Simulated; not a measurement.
# BBrH3N: interaction energy of a dimer with the counterpoise correction, by script

How strongly do two molecules of BBrH3N bind, and how much of that is basis error? A script is to give the interaction energy of a dimer with the counterpoise correction; the system is BBrH3N. SMILES: NBBr.

Computed with an electronic-structure code, driven from Python. Level of theory: MP2/def2-SVP.

## 1. The system

Bond lengths: N1–B2 1.486 Å, B2–Br3 2.001 Å, N1–H4 0.984 Å, N1–H5 1.042 Å, B2–H6 1.173 Å. Angles: N1–B2–Br3 121.3°, N1–B2–H6 118.3°, Br3–B2–H6 120.3°, B2–N1–H4 109.0°, B2–N1–H5 110.8°, H4–N1–H5 107.1°.

The script holds or builds the structure itself.

## 2. The script

Contents of dimer_bbrh3n.py:

```python
"""Binding of a BBrH3N dimer at a trial geometry."""

import dft as az

FIRST = [
    ("N", (-0.4801, -0.0591, -0.7539)),
    ("B", (0.2539, 0.0908, 0.5298)),
    ("Br", (-0.271, 1.4789, 1.8717)),
    ("H", (-0.8216, -0.9799, -0.8222)),
    ("H", (0.1575, 0.092, -1.5645)),
    ("H", (1.1614, -0.6225, 0.739)),
]
SECOND = [
    ("N", (-2.1768, -0.0377, 3.2955)),
    ("B", (-2.2026, -1.2227, 4.1922)),
    ("Br", (-1.7238, -3.0455, 3.5206)),
    ("H", (-1.5669, 0.6366, 3.6729)),
    ("H", (-3.1201, 0.4018, 3.2358)),
    ("H", (-2.5206, -1.0679, 5.3107)),
]

def energy(atoms, ghosts=()):
    molecule = az.Crystal.molecule()
    for symbol, xyz in atoms:
        molecule = molecule.atom(symbol, xyz)
    calc = (
        molecule.calculation()
        .basis(gaussian="def2-SVP")
        .correlation("mp2")
    )
    deck = calc.input()
    if ghosts:
        deck = deck.set(az.key.basis.gaussian.ghost_atoms, [{"symbol": s, "position_ang": list(xyz)} for s, xyz in ghosts])
    return az.Session.from_dict(deck).plan().execute().report["free_energy_ev"]

# ghost atoms carry the functions of the partner
both = energy(FIRST + SECOND)
alone = energy(FIRST) + energy(SECOND)
ghosted = energy(FIRST, SECOND) + energy(SECOND, FIRST)
print(f"dimer {both:.6f} eV")
print(f"interaction, uncorrected   {23.060548 * (both - alone):8.3f} kcal/mol")
print(f"interaction, counterpoise  {23.060548 * (both - ghosted):8.3f} kcal/mol")
print(f"basis-set superposition    {23.060548 * (alone - ghosted):8.3f} kcal/mol")
```

## 3. The input behind the calls

The engine receives this input (first run):

```yaml
crystal:
  periodic: [false, false, false]
  atoms:
    - { symbol: "N", position_ang: [-0.4801, -0.0591, -0.7539] }
    - { symbol: B, position_ang: [0.2539, 0.0908, 0.5298] }
    - { symbol: Br, position_ang: [-0.271, 1.4789, 1.8717] }
    - { symbol: H, position_ang: [-0.8216, -0.9799, -0.8222] }
    - { symbol: H, position_ang: [0.1575, 0.092, -1.5645] }
    - { symbol: H, position_ang: [1.1614, -0.6225, 0.739] }
    - { symbol: "N", position_ang: [-2.1768, -0.0377, 3.2955] }
    - { symbol: B, position_ang: [-2.2026, -1.2227, 4.1922] }
    - { symbol: Br, position_ang: [-1.7238, -3.0455, 3.5206] }
    - { symbol: H, position_ang: [-1.5669, 0.6366, 3.6729] }
    - { symbol: H, position_ang: [-3.1201, 0.4018, 3.2358] }
    - { symbol: H, position_ang: [-2.5206, -1.0679, 5.3107] }
basis:
  gaussian:
    orbitals: def2-SVP
correlation:
  method: mp2
```

## 4. The run

On the command line:

```console
$ python dimer_bbrh3n.py
```

Standard output:

```text
dimer -144407.536766 eV
interaction, uncorrected      6.057 kcal/mol
interaction, counterpoise     9.232 kcal/mol
basis-set superposition       3.174 kcal/mol
```

It took 15 s on 1 thread of Arm Neoverse V2, shared host; peak memory 0.43 GiB.

## 5. What changed from run to run

The engine's inputs for some of the other runs:

Run 2, against run 1:

```diff
@@ -10,6 +9,0 @@
-    - { symbol: "N", position_ang: [-2.1768, -0.0377, 3.2955] }
-    - { symbol: B, position_ang: [-2.2026, -1.2227, 4.1922] }
-    - { symbol: Br, position_ang: [-1.7238, -3.0455, 3.5206] }
-    - { symbol: H, position_ang: [-1.5669, 0.6366, 3.6729] }
-    - { symbol: H, position_ang: [-3.1201, 0.4018, 3.2358] }
-    - { symbol: H, position_ang: [-2.5206, -1.0679, 5.3107] }
```

Run 3, against run 1:

```diff
@@ -4,6 +3,0 @@
-    - { symbol: "N", position_ang: [-0.4801, -0.0591, -0.7539] }
-    - { symbol: B, position_ang: [0.2539, 0.0908, 0.5298] }
-    - { symbol: Br, position_ang: [-0.271, 1.4789, 1.8717] }
-    - { symbol: H, position_ang: [-0.8216, -0.9799, -0.8222] }
-    - { symbol: H, position_ang: [0.1575, 0.092, -1.5645] }
-    - { symbol: H, position_ang: [1.1614, -0.6225, 0.739] }
```

Run 5, against run 1:

```diff
@@ -4,6 +3,0 @@
-    - { symbol: "N", position_ang: [-0.4801, -0.0591, -0.7539] }
-    - { symbol: B, position_ang: [0.2539, 0.0908, 0.5298] }
-    - { symbol: Br, position_ang: [-0.271, 1.4789, 1.8717] }
-    - { symbol: H, position_ang: [-0.8216, -0.9799, -0.8222] }
-    - { symbol: H, position_ang: [0.1575, 0.092, -1.5645] }
-    - { symbol: H, position_ang: [1.1614, -0.6225, 0.739] }
@@ -18,0 +13,7 @@
+    ghost_atoms:
+      - { symbol: "N", position_ang: [-0.4801, -0.0591, -0.7539] }
+      - { symbol: B, position_ang: [0.2539, 0.0908, 0.5298] }
+      - { symbol: Br, position_ang: [-0.271, 1.4789, 1.8717] }
+      - { symbol: H, position_ang: [-0.8216, -0.9799, -0.8222] }
+      - { symbol: H, position_ang: [0.1575, 0.092, -1.5645] }
+      - { symbol: H, position_ang: [1.1614, -0.6225, 0.739] }
```

## 6. The runs side by side

One row for each of the 5 runs:

```tsv
run	system	ghost atoms	energy (eV)	iterations in all	CPU time (s)
1	B2Br2H6N2	not set	-144407.5368	14	7.1
2	BBrH3N	not set	-72203.8997	12	0.78
3	BBrH3N	not set	-72203.8997	12	0.77
4	BBrH3N	a list of 6	-72203.9575	12	3.2
5	BBrH3N	a list of 6	-72203.9796	12	3.2
```

Totals carry meaning only in balanced differences at one level of theory.

## 7. Results

| quantity | value |
| --- | --- |
| interaction energy, uncorrected | 6.057 kcal/mol |
| interaction energy, counterpoise | 9.232 kcal/mol |
| runs compared | 5 |

**Reading.** The pair is unbound at this geometry and level. Uncorrected it is 6.057 kcal/mol, with the counterpoise correction 9.232 kcal/mol; the difference, 3.17 kcal/mol, is the superposition error. The pose is repulsive. The dimer is a generated trial pose of unrelaxed monomers, not a minimum, so the figure is no binding energy, and the basis set is small.
